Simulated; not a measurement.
# LaLuO3: the cost of one run

Program: an electronic-structure code. Level of theory: DFT PBE, scalar-relativistic, plane waves, PAW. These are calculated values, not measurements.

1 further run of the same task is left out (it didn't finish).

**1. The starting structure**

The structure is cubic, space group Pm-3m (No. 221). Conventional cell: a = 4.131 Å, b = 4.131 Å, c = 4.131 Å, α = 90.00°, β = 90.00°, γ = 90.00°. La (site symmetry m-3m) has 6 O at 2.07 Å as nearest neighbours. Lu (site symmetry m-3m) has 12 O at 2.92 Å as nearest neighbours. O (site symmetry 4/mmm) has 2 La at 2.07 Å and 4 Lu at 2.92 Å as nearest neighbours.

As a file:

```cif
data_structure
_symmetry_space_group_name_H-M 'Pm-3m'
_symmetry_Int_Tables_number 221
_cell_length_a 4.1306
_cell_length_b 4.1306
_cell_length_c 4.1306
_cell_angle_alpha 90.000
_cell_angle_beta 90.000
_cell_angle_gamma 90.000
_cell_volume 70.48
loop_
_atom_site_label
_atom_site_type_symbol
_atom_site_symmetry_multiplicity
_atom_site_Wyckoff_symbol
_atom_site_fract_x
_atom_site_fract_y
_atom_site_fract_z
_atom_site_occupancy
La1 La 1 b 0.50000 0.50000 0.50000 1
Lu1 Lu 1 a 0.00000 0.00000 0.00000 1
O1 O 3 c 0.00000 0.50000 0.50000 1
```

The cell is invented: species swapped into a database cell of AlCo3C (Pm-3m, No. 221), with Lu on the Al sites, O on the Co sites and La on the C sites. Lengths come from tabulated atomic sizes and are only a guess.

**2. Probe: one point on a coarse mesh**

input.yaml reads:

```yaml
crystal:
  lattice:
    - [4.13059368, 0.0, 0.0]
    - [0.0, 4.13059368, 0.0]
    - [0.0, 0.0, 4.13059368]
  atoms:
    - { symbol: La, position: [0.5, 0.5, 0.5] }
    - { symbol: Lu, position: [0.0, 0.0, 0.0] }
    - { symbol: O, position: [0.0, 0.5, 0.5] }
    - { symbol: O, position: [0.5, 0.0, 0.5] }
    - { symbol: O, position: [0.5, 0.5, 0.0] }
basis:
  ecutwfc: 420
kpoints:
  mp_grid: { grid: [4, 4, 4] }
hamiltonian:
  xc: pbe
scf:
  occupations: { method: gaussian, width: 0.1 }
  lower_state_search: "off"
output:
  forces: true
  stress: true
  eigenvalues: true
```

Launch:

```console
dft run input.yaml --threads 1 --pin off --max-ram 2560MiB --backend cpu --events-out ev --progress --plain --runs-dir out
```

What time and memory should one allow on 1 thread of Intel Xeon at 2.70GHz, shared host?

About 3.3 s, with a peak of 0.38 GiB.
